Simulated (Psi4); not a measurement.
**One shape, several levels: doublet CH2FI+**

We compute a comparison of 5 runs (U-r2SCAN/def2-SVP, UPBE/def2-SVP, UPBE0/def2-SVP, USVWN5/def2-SVP, UTPSS/def2-SVP) of doublet CH2FI+. 

The calculation is run with Psi4 1.11.

## 1. The structure to begin with

The species is CH2FI+ (5 atoms), meant as a doublet with charge +1. As SMILES of the parent species, `FCI`. The coordinates come from a PBE0-D4/def2-TZVP relaxation. That shape belongs to the parent species and isn't relaxed for this state.

Bond lengths: F1–C2 1.353 Å, C2–I3 2.142 Å, C2–H4 1.088 Å, C2–H5 1.088 Å. Angles: F1–C2–I3 111.0°, F1–C2–H4 109.9°, F1–C2–H5 109.9°, I3–C2–H4 106.6°, I3–C2–H5 106.6°, H4–C2–H5 112.7°.

## 2. Energy and forces at U-r2SCAN/def2-SVP (core potential) (run 1)

Input file input.inp:

```
memory 1600 mb

molecule geom {
  1 2
  F      1.196300     0.710900    -0.175500
  C      0.160600    -0.114100     0.103400
  I     -1.632300     0.547900    -0.864200
  H      0.368100    -1.112000    -0.277200
  H     -0.042700    -0.106200     1.172200
  units angstrom
  symmetry c1
}

set basis def2-SVP
set reference uks
set puream true
set e_convergence 1e-09
set d_convergence 1e-08
set scf_type pk
set dft_radial_points 99
set dft_spherical_points 590
set maxiter 100

e_tot, wfn = gradient('r2scan', return_wfn=True)
print_variables()
```

Run with:

```
$ psi4 -i input.inp -o input.out -n 1
```

input.out:

```text
[...]
    !!!  WARNING: ECP capability is in beta. Please check occupations closely.  !!!
[...]
  Running in c1 symmetry.
[...]
  Nuclear repulsion =  119.814502107405204
[...]
  Multiplicity = 2
[...]
  Nalpha       = 21
  Nbeta        = 20
[...]
    Number of basis functions: 64
[...]
   @UKS iter   1:  -436.31936945062057   -2.49481e+00   6.16325e-03 ADIIS/DIIS
[...]
   @UKS iter  16:  -436.40532254532900   -1.59162e-12   4.32836e-09 DIIS
[...]
   @S^2 Observed:                7.534133222E-01
[...]
  @UKS Final Energy:  -436.40532254532900
   => Energetics <=
    Nuclear Repulsion Energy =            119.8145021074052039
    One-Electron Energy =                -936.6455989673859222
    Two-Electron Energy =                 419.0078205847220261
    DFT Exchange-Correlation Energy =     -38.5820462700703430
    Empirical Dispersion Energy =           0.0000000000000000
    VV10 Nonlocal Energy =                  0.0000000000000000
    Total Energy =                       -436.4053225453289997
[...]
  -Total Gradient:
     Atom            X                  Y                   Z
    ------   -----------------  -----------------  -----------------
       1        0.019660569243     0.013294967590    -0.003647849501
       2       -0.040507517745    -0.026083579332     0.006609634065
       3        0.009761958434    -0.001938872422     0.004111851108
       4        0.002942705098     0.013574540874     0.005281217366
       5        0.007980041824     0.001255471230    -0.012471997957
[...]
```

Wall time 35 s (1 thread of Intel Xeon Platinum 8488C (Sapphire Rapids), shared host); peak memory 0.83 GiB.

## 3. Energy and gradient at UPBE/def2-SVP (core potential) (run 2)

Input file input.json:

```json
{
 "schema_name": "qcschema_input",
 "schema_version": 1,
 "molecule": {
  "schema_name": "qcschema_molecule",
  "schema_version": 2,
  "symbols": ["F", "C", "I", "H", "H"],
  "geometry": [2.26067936, 1.3434063, -0.33164693, 0.30349002, -0.21561775, 0.19539768, -3.08459995, 1.03538094, -1.63310132, 0.69560819, -2.10137545, -0.52383208, -0.08069131, -0.20068891, 2.21513696],
  "molecular_charge": 1,
  "molecular_multiplicity": 2,
  "fix_symmetry": "c1",
  "fix_com": true,
  "fix_orientation": true
 },
 "driver": "gradient",
 "model": {
  "method": "pbe",
  "basis": "def2-SVP"
 },
 "keywords": {
  "reference": "uks",
  "puream": true,
  "e_convergence": 1e-09,
  "d_convergence": 1e-08,
  "scf_type": "pk",
  "dft_radial_points": 99,
  "dft_spherical_points": 590,
  "maxiter": 100,
  "scf_properties": ["WIBERG_LOWDIN_INDICES", "MAYER_INDICES", "LOWDIN_CHARGES"]
 }
}
```

Run with:

```
$ psi4 --qcschema input.json -n 1 --memory 1600MB
```

stdout:

```text
[...]
    !!!  WARNING: ECP capability is in beta. Please check occupations closely.  !!!
[...]
  Running in c1 symmetry.
[...]
  Nuclear repulsion =  119.814502273818107
[...]
  Multiplicity = 2
[...]
  Nalpha       = 21
  Nbeta        = 20
[...]
    Number of basis functions: 64
[...]
   @UKS iter   1:  -435.94927628601931   -2.18749e+00   1.00563e-02 DIIS/ADIIS
[...]
   @UKS iter  15:  -436.20487178492078   -3.41061e-13   2.47259e-09 DIIS
[...]
   @S^2 Observed:                7.515404927E-01
[...]
  @UKS Final Energy:  -436.20487178492078
   => Energetics <=
    Nuclear Repulsion Energy =            119.8145022738181069
    One-Electron Energy =                -936.6419415254167689
    Two-Electron Energy =                 418.9851015491290696
    DFT Exchange-Correlation Energy =     -38.3625340824512051
    Empirical Dispersion Energy =           0.0000000000000000
    VV10 Nonlocal Energy =                  0.0000000000000000
    Total Energy =                       -436.2048717849207833
[...]
  -Total Gradient:
     Atom            X                  Y                   Z
    ------   -----------------  -----------------  -----------------
       1        0.013172726009     0.010611434995    -0.003625123819
       2       -0.034737694795    -0.031712023133     0.012151536443
       3        0.011375939824    -0.001286037309     0.004116391249
       4        0.001484105387     0.020061539702     0.006441630000
       5        0.008726035665     0.002343607242    -0.019091303277
[...]
```

The result, in JSON:

```text
{
 "driver": "gradient",
 "model": {
  "method": "pbe",
  "basis": "def2-SVP"
 },
 "success": true,
 "return_result": [0.013172726008558122, 0.010611434994610897, -0.003625123818842682, -0.03473769479493116, -0.03171202313252828, 0.01215153644334721, 0.011375939823556086, -0.0012860373087796861, 0.004116391248753404, 0.0014841053872010623, 0.0200615397024152, 0.0064416300000317145, 0.008726035665248391, 0.002343607241993329, -0.019091303277193827],
 "properties": {
  "calcinfo_nbasis": 64,
  "calcinfo_nmo": 64,
  "calcinfo_nalpha": 21,
  "calcinfo_nbeta": 20,
  "calcinfo_natom": 5,
  "nuclear_repulsion_energy": 119.8145022738181,
  "return_energy": -436.2048717849208,
  "return_gradient": [0.013172726008558122, 0.010611434994610897, -0.003625123818842682, -0.03473769479493116, -0.03171202313252828, 0.01215153644334721, 0.011375939823556086, -0.0012860373087796861, 0.004116391248753404, 0.0014841053872010623, 0.0200615397024152, 0.0064416300000317145, 0.008726035665248391, 0.002343607241993329, -0.019091303277193827],
  "scf_one_electron_energy": -936.6419415254168,
  "scf_two_electron_energy": 418.98510154912907,
  "scf_xc_energy": -38.362534082451205,
  "scf_dipole_moment": [-2.0761382751166124, 0.25127558822666884, -0.8031245642781997],
  "scf_total_energy": -436.2048717849208,
  "scf_total_gradient": [0.013172726008558122, 0.010611434994610897, -0.003625123818842682, -0.03473769479493116, -0.03171202313252828, 0.01215153644334721, 0.011375939823556086, -0.0012860373087796861, 0.004116391248753404, 0.0014841053872010623, 0.0200615397024152, 0.0064416300000317145, 0.008726035665248391, 0.002343607241993329, -0.019091303277193827],
  "scf_iterations": 15
 }
}
```

It took 17 s on 1 thread of Intel Xeon Platinum 8488C (Sapphire Rapids), shared host; peak memory 0.7 GiB.

Runs 3 to 4 aren't shown in full; the table further down has their settings and results.

## 4. A single-point energy at UTPSS/def2-SVP (core potential) (run 5)

Input file ch2fi.xyz:

```xyz
5
CH2FI
F      1.196300     0.710900    -0.175500
C      0.160600    -0.114100     0.103400
I     -1.632300     0.547900    -0.864200
H      0.368100    -1.112000    -0.277200
H     -0.042700    -0.106200     1.172200
```

Input file ch2fi_ase.py:

```python
import numpy as np
from ase.calculators.psi4 import Psi4
from ase.io import read

atoms = read('ch2fi.xyz')
calc = Psi4(atoms=atoms, method='tpss', basis='def2-SVP', memory='1600MB', num_threads=1, charge=1, multiplicity=2, label='psi4-calc', reference='uks')
calc.psi4.set_options({'puream': True, 'e_convergence': 1e-09, 'd_convergence': 1e-08, 'scf_type': 'pk', 'dft_radial_points': 99, 'dft_spherical_points': 590, 'maxiter': 100})
atoms.calc = calc

print(f'energy: {atoms.get_potential_energy():.6f} eV')
```

Run with:

```
$ python ch2fi_ase.py
```

psi4-calc.dat:

```text
[...]
    !!!  WARNING: ECP capability is in beta. Please check occupations closely.  !!!
[...]
  Running in c1 symmetry.
[...]
  Nuclear repulsion =  119.814502107405204
[...]
  Multiplicity = 2
[...]
  Nalpha       = 21
  Nbeta        = 20
[...]
    Number of basis functions: 64
[...]
   @UKS iter   1:  -436.11202680829808   -2.34479e+00   7.96972e-03 ADIIS/DIIS
[...]
   @UKS iter  15:  -436.26693223299139   -1.30740e-12   3.70013e-09 DIIS
[...]
   @S^2 Observed:                7.520676296E-01
[...]
  @UKS Final Energy:  -436.26693223299139
   => Energetics <=
    Nuclear Repulsion Energy =            119.8145021074052039
    One-Electron Energy =                -936.5983341127380299
    Two-Electron Energy =                 418.9539943778428324
    DFT Exchange-Correlation Energy =     -38.4370946055014429
    Empirical Dispersion Energy =           0.0000000000000000
    VV10 Nonlocal Energy =                  0.0000000000000000
    Total Energy =                       -436.2669322329913939
[...]
 Multipole Moments:
 ------------------------------------------------------------------------------------
     Multipole            Electronic (a.u.)      Nuclear  (a.u.)        Total (a.u.)
 ------------------------------------------------------------------------------------
 L = 1.  Multiply by 2.5417464519 to convert [e a0] to [Debye]
 Dipole X            :        -36.0442828           36.0756482            0.0313655
 Dipole Y            :          4.8348461           -5.5434283           -0.7085822
 Dipole Z            :        -13.5723267           14.0729227            0.5005960
 Magnitude           :                                                    0.8681410
[...]
```

On the terminal:

```text
energy: -11871.427903 eV
```

Wall time 35 s (1 thread of Intel Xeon Platinum 8488C (Sapphire Rapids), shared host); peak memory 0.84 GiB.

## 5. Overview of the runs

```csv
run,level,task,energy (Eh),HOMO energy (eV),LUMO energy (eV),⟨S²⟩,wall time
1,U-r2SCAN/def2-SVP (core potential),gradient,-436.405323,-13.92,-13.17,0.753,35 s
2,UPBE/def2-SVP (core potential),gradient,-436.204872,-13.50,-13.29,0.752,17 s
3,UPBE0/def2-SVP (core potential),gradient,-436.227790,-14.88,-12.46,0.753,20 s
4,USVWN5/def2-SVP (core potential),gradient,-434.944701,-13.63,-13.61,0.751,14 s
5,UTPSS/def2-SVP (core potential),energy,-436.266932,-13.64,-13.30,0.752,35 s
```

## 6. Summary of results

| quantity | value |
| --- | --- |
| run 5: total energy | -436.26693 Eh |
| run 5: HOMO energy (highest over α and β) | -13.64 eV |
| run 5: LUMO energy (lowest over α and β) | -13.30 eV |
| run 5: ⟨S²⟩ | 0.752 |

Totals of different functionals can't be ranked against each other. All runs together took 2 min, the longest 35 s.
